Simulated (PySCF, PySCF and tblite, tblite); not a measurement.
# C8H10O: a path driven as ring inversion, and NMR exchange, part 2 of 2

PySCF and tblite. Atoms count from 0. Earlier steps stand in the parts before.

## (9) The path in numbers

The job: settings as JSON, then the geometry in Å.

```
{"job": {"smiles": "C#C[C@@H]1CC=CO[C@@H]1C", "charge": 0, "mult": 1, "motion": "ring", "what": "6-membered ring", "atoms": [2, 3, 4, 5, 6, 7], "ring": [2, 3, 4, 5, 6, 7], "study": "path", "level": {"kind": "nmr", "xc": "CAM-B3LYP", "basis": "pcSseg-1", "solvent": "benzene"}, "fields": [200, 500, 800], "first": 0, "seed": 166, "kind": "path"}, "charge": 0, "multiplicity": 1}
C      3.142863    -0.214362    -0.017853
C      1.973096    -0.336914     0.203286
C      0.553396    -0.495205     0.442325
C     -0.116899    -1.322106    -0.663855
C     -1.604163    -1.220762    -0.509044
C     -2.166728    -0.278831     0.236884
O     -1.514544     0.707052     0.905743
C     -0.146702     0.874909     0.563892
C     -0.010673     1.716615    -0.704701
H      4.170487    -0.109255    -0.199928
H      0.414650    -1.015707     1.398879
H      0.201485    -0.964135    -1.648371
H      0.198422    -2.365470    -0.585150
H     -2.217484    -1.952880    -1.007016
H     -3.232888    -0.212409     0.399908
H      0.287129     1.425616     1.407956
H     -0.413927     2.710855    -0.528903
H     -0.564565     1.263077    -1.522746
H      1.037240     1.799161    -0.980561
```

Log:

```text
stationary points (kcal/mol above the start)
  n  kind          group   xTB      DFT    lowest mode
  0  minimum      C1       0.00     0.00     104.5
  1  saddle       C1       8.08    10.02     -60.7
  2  minimum      C1       0.94    -0.06      87.9

GFN2-xTB energies: T/K, barrier G, reaction G (kcal/mol), k forward, k back (1/s)
 150.00     8.04     0.72       5.97       65.7
 200.00     8.16     0.70   5.11e+03   2.99e+04
 250.00     8.29     0.69   2.97e+05   1.19e+06
 298.15     8.43     0.68   4.13e+06    1.3e+07
 350.00     8.59     0.67   3.15e+07   8.27e+07
 400.00     8.76     0.66   1.36e+08   3.14e+08
 500.00     9.13     0.65   1.07e+09   2.06e+09

CAM-B3LYP/pcSseg-1 + D3(BJ), IEF-PCM benzene energies: T/K, barrier G, reaction G (kcal/mol), k forward, k back (1/s)
 150.00     9.99    -0.29    0.00872    0.00332
 200.00    10.10    -0.30       38.2       17.9
 250.00    10.23    -0.31   5.92e+03   3.15e+03
 298.15    10.37    -0.32   1.55e+05   8.98e+04
 350.00    10.54    -0.33   1.92e+06   1.19e+06
 400.00    10.71    -0.34   1.18e+07   7.69e+06
 500.00    11.07    -0.35   1.51e+08   1.06e+08
```

Barriers by level (kcal/mol; entropies in cal/(mol K)). Zero-point and thermal terms come from xTB in every row. ΔG‡ leaves symmetry out; the rate counts one path; effective ΔG‡, where given, is the barrier that would give that rate by Eyring's equation alone:

```csv
level,ΔE‡,with zero-point,ΔH‡,ΔS‡,ΔG‡ (298 K),ΔE of reaction,k at 298 K (1/s),effective ΔG‡
GFN2-xTB,8.08,7.88,7.39,-3.5,8.43,0.94,4.1e+06,8.43
"CAM-B3LYP/pcSseg-1 + D3(BJ), IEF-PCM benzene",10.02,9.82,9.33,-3.5,10.37,-0.06,1.6e+05,10.37
```

Sites that the driver pairs across this motion, and where their lines would merge (no couplings; faster rotations or exchange between molecules can average them sooner):

```csv
nucleus,sites: shielding (ppm),proton frequency (MHz),spread (Hz),coalescence (K),lines at 298 K
13C,C8: 170.4; C8 (end): 162.4,800,1619,243,–
13C,C3: 157.2; C3 (end): 153.1,800,840,235,–
13C,C5: 32.0; C5 (end): 29.4,800,517,230,–
1H,H15: 27.29; H15 (end): 27.87,800,461,229,–
13C,C2: 155.1; C2 (end): 153.2,800,383,227,–
13C,C1: 92.1; C1 (end): 93.9,800,347,226,–
13C,C4: 78.9; C4 (end): 80.2,800,255,223,–
13C,C0: 105.8; C0 (end): 106.8,800,196,220,–
```

Rows that set an atom against itself at the end compare its shielding in the two forms.

## (10) Shieldings, start: PBE/pcSseg-1 in benzene

The job: settings as JSON, then the geometry in Å.

```
{"job": {"kind": "nmr", "xc": "PBE", "basis": "pcSseg-1", "solvent": "benzene", "pop": false}, "charge": 0, "multiplicity": 1}
C      3.142863    -0.214362    -0.017853
C      1.973096    -0.336914     0.203286
C      0.553396    -0.495205     0.442325
C     -0.116899    -1.322106    -0.663855
C     -1.604163    -1.220762    -0.509044
C     -2.166728    -0.278831     0.236884
O     -1.514544     0.707052     0.905743
C     -0.146702     0.874909     0.563892
C     -0.010673     1.716615    -0.704701
H      4.170487    -0.109255    -0.199928
H      0.414650    -1.015707     1.398879
H      0.201485    -0.964135    -1.648371
H      0.198422    -2.365470    -0.585150
H     -2.217484    -1.952880    -1.007016
H     -3.232888    -0.212409     0.399908
H      0.287129     1.425616     1.407956
H     -0.413927     2.710855    -0.528903
H     -0.564565     1.263077    -1.522746
H      1.037240     1.799161    -0.980561
```

Log:

```text
coarse grid: 15976 points
cycle   1  E = -385.2386234078  dE =  1.116e+00  |g| = 7.665e-01  |ddm| = 4.206e+00
cycle   2  E = -385.0953877072  dE =  1.432e-01  |g| = 1.133e+00  |ddm| = 1.850e+00
cycle   3  E = -385.3657802285  dE = -2.704e-01  |g| = 2.363e-01  |ddm| = 1.217e+00
cycle   4  E = -385.3753081478  dE = -9.528e-03  |g| = 7.474e-02  |ddm| = 2.409e-01
cycle   5  E = -385.3763059457  dE = -9.978e-04  |g| = 3.351e-02  |ddm| = 9.491e-02
cycle   6  E = -385.3765816162  dE = -2.757e-04  |g| = 9.832e-03  |ddm| = 3.787e-02
cycle   7  E = -385.3766025016  dE = -2.089e-05  |g| = 3.574e-03  |ddm| = 9.573e-03
cycle   8  E = -385.3766051699  dE = -2.668e-06  |g| = 1.552e-03  |ddm| = 3.601e-03
final grid: 154592 points
cycle   9  E = -385.4695953167  dE = -3.326e-05  |g| = 2.126e-02  |ddm| = 7.216e-02
cycle  10  E = -385.4692445972  dE =  3.507e-04  |g| = 4.639e-02  |ddm| = 5.232e-02
cycle  11  E = -385.4696716703  dE = -4.271e-04  |g| = 8.748e-03  |ddm| = 4.029e-02
cycle  12  E = -385.4696904283  dE = -1.876e-05  |g| = 1.649e-03  |ddm| = 7.720e-03
cycle  13  E = -385.4696909566  dE = -5.283e-07  |g| = 6.236e-04  |ddm| = 1.652e-03
cycle  14  E = -385.4696910353  dE = -7.863e-08  |g| = 2.430e-04  |ddm| = 7.081e-04
cycle  15  E = -385.4696910502  dE = -1.492e-08  |g| = 5.617e-05  |ddm| = 2.525e-04
cycle  16  E = -385.4696910509  dE = -6.911e-10  |g| = 1.614e-05  |ddm| = 6.373e-05
converged SCF energy = -385.4696910509

GIAO shielding tensors (ppm)
atom      isotropic    diamagn.    paramagn.     s11        s22        s33       span
  0 C      107.739     257.396    -149.656     35.512     41.850    245.856    210.343
  1 C       91.738     257.077    -165.339    -12.303     -5.420    292.938    305.241
  2 C      150.643     250.192     -99.549    138.964    150.732    162.234     23.270
  3 C      153.053     246.923     -93.870    135.546    156.826    166.787     31.241
  4 C       81.054     256.027    -174.973    -10.566     94.997    158.730    169.296
  5 C       35.515     247.805    -212.290    -64.597     64.181    106.961    171.558
  6 O      184.324     397.874    -213.550     92.146    166.614    294.212    202.066
  7 C      104.072     246.372    -142.300     73.650     98.651    139.917     66.267
  8 C      168.089     248.822     -80.733    148.770    170.888    184.609     35.839
  9 H       30.031      35.105      -5.075     24.782     25.022     40.288     15.506
 10 H       28.679      29.568      -0.889     24.421     27.265     34.352      9.931
 11 H       29.201      30.260      -1.060     26.543     27.681     33.379      6.836
 12 H       29.174      28.865       0.309     24.551     28.027     34.945     10.393
 13 H       26.779      29.932      -3.153     24.103     27.117     29.116      5.013
 14 H       25.133      28.416      -3.283     22.039     25.895     27.466      5.428
 15 H       26.959      30.807      -3.848     23.881     26.359     30.635      6.754
 16 H       30.433      28.950       1.484     26.402     27.621     37.277     10.876
 17 H       30.137      30.750      -0.613     25.599     30.173     34.640      9.042
 18 H       30.064      30.269      -0.206     24.344     30.506     35.341     10.997
```

Wall time 53 s (1 thread of Arm Neoverse N1, shared host); peak memory 0.84 GiB.

This run: HOMO -5.27 eV, LUMO -0.12 eV; dipole 0.79 D.

## (11) Single-point energy, saddle of leg 1: PBE/pcSseg-1 in benzene

The job: settings as JSON, then the geometry in Å.

```
{"job": {"kind": "sp", "xc": "PBE", "basis": "pcSseg-1", "solvent": "benzene", "pop": false}, "charge": 0, "multiplicity": 1}
C      2.691191    -0.085078    -0.901349
C      1.751680    -0.228767    -0.174086
C      0.620063    -0.493980     0.697124
C     -0.177343    -1.691933     0.121294
C     -1.357547    -1.247696    -0.683921
C     -2.042374    -0.191723    -0.271225
O     -1.659880     0.538483     0.814885
C     -0.258515     0.772606     0.917743
C      0.109284     1.916702    -0.031903
H      3.514715     0.065468    -1.533194
H      1.031443    -0.797737     1.667129
H      0.489540    -2.319423    -0.472010
H     -0.544684    -2.295358     0.958254
H     -1.656699    -1.817233    -1.545975
H     -2.954447     0.166925    -0.728375
H     -0.130865     1.120634     1.949453
H     -0.567655     2.750660     0.140854
H      0.012179     1.592716    -1.065877
H      1.129914     2.244733     0.141178
```

Log:

```text
coarse grid: 15976 points
cycle   1  E = -385.2186816538  dE =  1.103e+00  |g| = 7.814e-01  |ddm| = 4.161e+00
cycle   2  E = -385.0549902971  dE =  1.637e-01  |g| = 1.185e+00  |ddm| = 2.060e+00
cycle   3  E = -385.3502096718  dE = -2.952e-01  |g| = 2.407e-01  |ddm| = 1.439e+00
cycle   4  E = -385.3600568481  dE = -9.847e-03  |g| = 7.519e-02  |ddm| = 2.617e-01
cycle   5  E = -385.3610525218  dE = -9.957e-04  |g| = 3.500e-02  |ddm| = 1.018e-01
cycle   6  E = -385.3613441688  dE = -2.916e-04  |g| = 1.183e-02  |ddm| = 4.019e-02
cycle   7  E = -385.3613762616  dE = -3.209e-05  |g| = 3.641e-03  |ddm| = 1.157e-02
cycle   8  E = -385.3613789894  dE = -2.728e-06  |g| = 1.710e-03  |ddm| = 3.965e-03
final grid: 154592 points
cycle   9  E = -385.4535944787  dE = -3.255e-05  |g| = 2.170e-02  |ddm| = 7.495e-02
cycle  10  E = -385.4532366810  dE =  3.578e-04  |g| = 4.690e-02  |ddm| = 5.808e-02
cycle  11  E = -385.4536730806  dE = -4.364e-04  |g| = 9.214e-03  |ddm| = 4.478e-02
cycle  12  E = -385.4536939325  dE = -2.085e-05  |g| = 1.725e-03  |ddm| = 7.771e-03
cycle  13  E = -385.4536945233  dE = -5.909e-07  |g| = 5.821e-04  |ddm| = 1.773e-03
cycle  14  E = -385.4536945893  dE = -6.599e-08  |g| = 2.389e-04  |ddm| = 7.009e-04
cycle  15  E = -385.4536946038  dE = -1.442e-08  |g| = 5.933e-05  |ddm| = 2.572e-04
cycle  16  E = -385.4536946046  dE = -8.133e-10  |g| = 1.521e-05  |ddm| = 6.029e-05
converged SCF energy = -385.4536946046
```

Run time: 30 s. Hardware: 1 thread of Arm Neoverse N1, shared host; peak memory 0.83 GiB.

In short: HOMO -5.28 eV, LUMO -0.40 eV; dipole 0.71 D.

## (12) Shieldings, end: PBE/pcSseg-1 in benzene

The job: settings as JSON, then the geometry in Å.

```
{"job": {"kind": "nmr", "xc": "PBE", "basis": "pcSseg-1", "solvent": "benzene", "pop": false}, "charge": 0, "multiplicity": 1}
C      2.061803    -0.129443    -1.849019
C      1.433893    -0.236019    -0.836264
C      0.641086    -0.375199     0.371022
C     -0.151372    -1.690733     0.331593
C     -1.297384    -1.540680    -0.624225
C     -1.721393    -0.349093    -1.022981
O     -1.251463     0.848416    -0.595472
C     -0.354129     0.796559     0.503202
C      0.345711     2.146984     0.582107
H      2.624607    -0.036104    -2.729064
H      1.312105    -0.360044     1.237326
H      0.499148    -2.506376     0.006580
H     -0.514832    -1.938342     1.334946
H     -1.753427    -2.434439    -1.014867
H     -2.510065    -0.213843    -1.748834
H     -0.945256     0.630898     1.419869
H     -0.396567     2.939595     0.618936
H      0.966102     2.288827    -0.299193
H      0.968105     2.197737     1.471435
```

Log:

```text
coarse grid: 15976 points
cycle   1  E = -385.2358399933  dE =  1.124e+00  |g| = 7.751e-01  |ddm| = 4.159e+00
cycle   2  E = -385.0724483613  dE =  1.634e-01  |g| = 1.176e+00  |ddm| = 1.939e+00
cycle   3  E = -385.3665138471  dE = -2.941e-01  |g| = 2.414e-01  |ddm| = 1.329e+00
cycle   4  E = -385.3763152603  dE = -9.801e-03  |g| = 7.770e-02  |ddm| = 2.387e-01
cycle   5  E = -385.3774059145  dE = -1.091e-03  |g| = 3.466e-02  |ddm| = 9.362e-02
cycle   6  E = -385.3776975769  dE = -2.917e-04  |g| = 1.063e-02  |ddm| = 3.931e-02
cycle   7  E = -385.3777229976  dE = -2.542e-05  |g| = 3.162e-03  |ddm| = 1.108e-02
cycle   8  E = -385.3777248479  dE = -1.850e-06  |g| = 1.575e-03  |ddm| = 3.173e-03
final grid: 154592 points
cycle   9  E = -385.4693782175  dE = -3.460e-05  |g| = 2.037e-02  |ddm| = 6.498e-02
cycle  10  E = -385.4691292329  dE =  2.490e-04  |g| = 4.127e-02  |ddm| = 4.562e-02
cycle  11  E = -385.4694513009  dE = -3.221e-04  |g| = 7.167e-03  |ddm| = 3.399e-02
cycle  12  E = -385.4694638529  dE = -1.255e-05  |g| = 1.208e-03  |ddm| = 7.506e-03
cycle  13  E = -385.4694641357  dE = -2.828e-07  |g| = 5.106e-04  |ddm| = 1.318e-03
cycle  14  E = -385.4694641857  dE = -4.999e-08  |g| = 2.328e-04  |ddm| = 4.455e-04
cycle  15  E = -385.4694641992  dE = -1.350e-08  |g| = 4.731e-05  |ddm| = 2.136e-04
cycle  16  E = -385.4694641997  dE = -4.848e-10  |g| = 1.430e-05  |ddm| = 5.166e-05
converged SCF energy = -385.4694641997

GIAO shielding tensors (ppm)
atom      isotropic    diamagn.    paramagn.     s11        s22        s33       span
  0 C      108.690     257.015    -148.325     34.227     39.437    252.406    218.178
  1 C       94.278     264.082    -169.804    -10.460      1.646    291.649    302.110
  2 C      148.503     247.062     -98.560    131.180    149.483    164.846     33.666
  3 C      148.299     246.500     -98.201    133.636    148.349    162.913     29.277
  4 C       82.142     257.115    -174.973    -10.584     96.539    160.469    171.053
  5 C       32.716     247.793    -215.077    -65.179     61.619    101.707    166.887
  6 O      185.772     397.521    -211.749     84.887    178.782    293.649    208.762
  7 C      104.754     246.176    -141.423     88.175     92.361    133.725     45.550
  8 C      159.942     246.194     -86.252    141.501    155.174    183.151     41.650
  9 H       30.170      35.246      -5.076     24.768     24.931     40.811     16.043
 10 H       28.871      30.153      -1.281     25.434     26.820     34.360      8.926
 11 H       29.230      29.265      -0.036     25.040     27.832     34.817      9.777
 12 H       28.897      29.637      -0.741     25.153     26.214     35.323     10.170
 13 H       26.785      30.181      -3.396     24.662     27.237     28.454      3.792
 14 H       24.979      28.922      -3.943     21.737     26.146     27.053      5.315
 15 H       27.516      31.648      -4.132     24.884     25.852     31.811      6.927
 16 H       30.091      28.187       1.904     25.993     27.704     36.577     10.584
 17 H       29.691      29.707      -0.015     25.390     30.298     33.387      7.997
 18 H       30.608      28.836       1.772     26.516     28.225     37.084     10.569
```

Wall time 54 s (1 thread of Arm Neoverse N1, shared host); peak memory 0.85 GiB.

In short: HOMO -5.19 eV, LUMO -0.22 eV; dipole 1.46 D.

## (13) Second level: PBE/pcSseg-1 + D3(BJ), IEF-PCM benzene

The job, as its differences from that of step 9:

```diff
@@ -1,2 +1,2 @@
-{"job": {"smiles": "C#C[C@@H]1CC=CO[C@@H]1C", "charge": 0, "mult": 1, "motion": "ring", "what": "6-membered ring", "atoms": [2, 3, 4, 5, 6, 7], "ring": [2, 3, 4, 5, 6, 7], "study": "path", "level": {"kind": "nmr", "xc": "CAM-B3LYP", "basis": "pcSseg-1", "solvent": "benzene"}, "fields": [200, 500, 800], "first": 0, "seed": 166, "kind": "path"}, "charge": 0, "multiplicity": 1}
+{"job": {"smiles": "C#C[C@@H]1CC=CO[C@@H]1C", "charge": 0, "mult": 1, "motion": "ring", "what": "6-membered ring", "atoms": [2, 3, 4, 5, 6, 7], "ring": [2, 3, 4, 5, 6, 7], "study": "path", "level": {"kind": "nmr", "xc": "PBE", "basis": "pcSseg-1", "solvent": "benzene", "wide": true}, "fields": [200, 500, 800], "first": 0, "seed": 166, "kind": "pathvar"}, "charge": 0, "multiplicity": 1}
 C      3.142863    -0.214362    -0.017853
```

Log:

```text
stationary points (kcal/mol above the start)
  n  kind          group   xTB      DFT    lowest mode
  0  minimum      C1       0.00     0.00     104.5
  1  saddle       C1       8.08    10.06     -60.7
  2  minimum      C1       0.94     0.25      87.9

GFN2-xTB energies: T/K, barrier G, reaction G (kcal/mol), k forward, k back (1/s)
 150.00     8.04     0.72       5.97       65.7
 200.00     8.16     0.70   5.11e+03   2.99e+04
 250.00     8.29     0.69   2.97e+05   1.19e+06
 298.15     8.43     0.68   4.13e+06    1.3e+07
 350.00     8.59     0.67   3.15e+07   8.27e+07
 400.00     8.76     0.66   1.36e+08   3.14e+08
 500.00     9.13     0.65   1.07e+09   2.06e+09

CAM-B3LYP/pcSseg-1 + D3(BJ), IEF-PCM benzene energies: T/K, barrier G, reaction G (kcal/mol), k forward, k back (1/s)
 150.00     9.99    -0.29    0.00872    0.00332
 200.00    10.10    -0.30       38.2       17.9
 250.00    10.23    -0.31   5.92e+03   3.15e+03
 298.15    10.37    -0.32   1.55e+05   8.98e+04
 350.00    10.54    -0.33   1.92e+06   1.19e+06
 400.00    10.71    -0.34   1.18e+07   7.69e+06
 500.00    11.07    -0.35   1.51e+08   1.06e+08

PBE/pcSseg-1 + D3(BJ), IEF-PCM benzene energies: T/K, barrier G, reaction G (kcal/mol), k forward, k back (1/s)
 150.00    10.03     0.03    0.00768    0.00837
 200.00    10.14     0.01       34.7       35.8
 250.00    10.27     0.00   5.48e+03   5.49e+03
 298.15    10.41    -0.01   1.45e+05   1.43e+05
 350.00    10.58    -0.02   1.82e+06   1.77e+06
 400.00    10.74    -0.03   1.12e+07   1.09e+07
 500.00    11.11    -0.04   1.45e+08    1.4e+08
```

Barriers by level (kcal/mol; entropies in cal/(mol K)). Zero-point and thermal terms come from xTB in every row. ΔG‡ leaves symmetry out; the rate counts one path; effective ΔG‡, where given, is the barrier that would give that rate by Eyring's equation alone:

```csv
level,ΔE‡,with zero-point,ΔH‡,ΔS‡,ΔG‡ (298 K),ΔE of reaction,k at 298 K (1/s),effective ΔG‡
GFN2-xTB,8.08,7.88,7.39,-3.5,8.43,0.94,4.1e+06,8.43
"CAM-B3LYP/pcSseg-1 + D3(BJ), IEF-PCM benzene",10.02,9.82,9.33,-3.5,10.37,-0.06,1.6e+05,10.37
"PBE/pcSseg-1 + D3(BJ), IEF-PCM benzene",10.06,9.86,9.37,-3.5,10.41,0.25,1.4e+05,10.41
```

## (14) Results

What follows sums up all 2 parts.

| quantity | value |
| --- | --- |
| barrier (CAM-B3LYP/pcSseg-1 + D3(BJ), IEF-PCM benzene) | ΔE‡ 10.0, ΔG‡(298 K) 10.4 kcal/mol |
| barrier (GFN2-xTB) | ΔE‡ 8.1 kcal/mol |
| rate at 298 K | 1.6e+05 s⁻¹ |
| end of the path | -0.1 kcal/mol from the start |

In words: DFT puts the top 10.0 kcal/mol above the start (xTB: 8.1); the rate from the DFT barrier is 1.6e+05 s⁻¹ at 298 K. An error of 1.4 kcal/mol changes that rate tenfold.
